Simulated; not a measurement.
# SnO (Romarchite): the cost of one run

All numbers are computed with an electronic-structure code, driven from Python. Level of theory: DFT PBE+D3(BJ) with three-body term, plane waves, PAW.

**1. The structure**

Symmetry: P4/nmm, No. 129, tetragonal system. Conventional cell: a = 3.799 Å, b = 3.799 Å, c = 4.841 Å, α = 90.00°, β = 90.00°, γ = 90.00°. Sn (site symmetry 4mm) is surrounded by 4 O at 2.22 Å. O (site symmetry -4m2) is surrounded by 4 Sn at 2.22 Å.

The script holds or builds the structure itself.

**2. The script**

sno.py

```python
"""A tetragonal strain scan of SnO."""

import warnings

import dft as az
import matplotlib.pyplot as plt
import numpy as np

vectors0 = np.array([
    [3.7986, 0.0, 0.0],
    [0.0, 3.7986, 0.0],
    [0.0, 0.0, 4.8408],
])
sites = [
    ("Sn", (0.5, 0.0, 0.2369)),
    ("Sn", (0.0, 0.5, 0.7631)),
    ("O", (0.0, 0.0, 0.0)),
    ("O", (0.5, 0.5, 0.0)),
]


def on_lattice(cell):
    crystal = az.Crystal(lattice=az.Lattice.of(cell))
    for symbol, position in sites:
        crystal = crystal.atom(symbol, position)
    return crystal

warnings.simplefilter("ignore", az.DeckWarning)

# clamped ions: the fractional positions stay as typed
values = np.linspace(-0.05, 0.05, 7)
energies = []
for d in values:
    strain = np.diag([d, d, (1 + d) ** -2 - 1])
    cell = vectors0 @ (np.eye(3) + strain)
    calc = on_lattice(cell).calculation()
    calc = calc.functional("pbe", dispersion="d3bjatm").occupations("gaussian", width=0.02)
    calc = calc.basis(520).kpoints(6, 6, 4)
    report = calc.run(threads=1, pin="off").report
    energies.append(report["free_energy_ev"] / len(sites))
    print(f"d = {d:+.4f}  F = {energies[-1]:.5f} eV/atom")
energies = np.array(energies)

for value, e in zip(values, energies):
    print(f"strain {value:7.3f}   E - Emin = {1000 * (e - energies.min()):9.3f} meV/atom")
plt.figure(figsize=(4.5, 3))
plt.plot(values, 1000 * (energies - energies.min()), "o-")
plt.xlabel("strain")
plt.ylabel("meV/atom")
plt.tight_layout()
plt.savefig("strain.png", dpi=100)
curvature = 2 * np.polyfit(values, energies, 3)[1]
volume = abs(np.linalg.det(vectors0)) / len(sites)
print(f"d2E/dd2 over the volume: {curvature / volume * 160.21766:.1f} GPa")
```

**3. The input behind the calls**

The engine receives this input (first run):

```yaml
crystal:
  lattice:
    - [3.6086699999999996, 0.0, 0.0]
    - [0.0, 3.6086699999999996, 0.0]
    - [0.0, 0.0, 5.363767313019391]
  atoms:
    - { symbol: Sn, position: [0.5, 0.0, 0.2369] }
    - { symbol: Sn, position: [0.0, 0.5, 0.7631] }
    - { symbol: O, position: [0.0, 0.0, 0.0] }
    - { symbol: O, position: [0.5, 0.5, 0.0] }
basis:
  ecutwfc: 520.0
kpoints:
  mp_grid:
    grid: [6, 6, 4]
hamiltonian:
  xc: pbe
  dispersion: d3bjatm
scf:
  occupations:
    method: gaussian
    width: 0.02
```

**4. The run**

Run with:

```
$ python sno.py
```

**Question.** How long does this script take on 1 thread of Arm Neoverse V1, shared host, and how much memory does it need?

About 24 s, with a peak of 0.45 GiB.
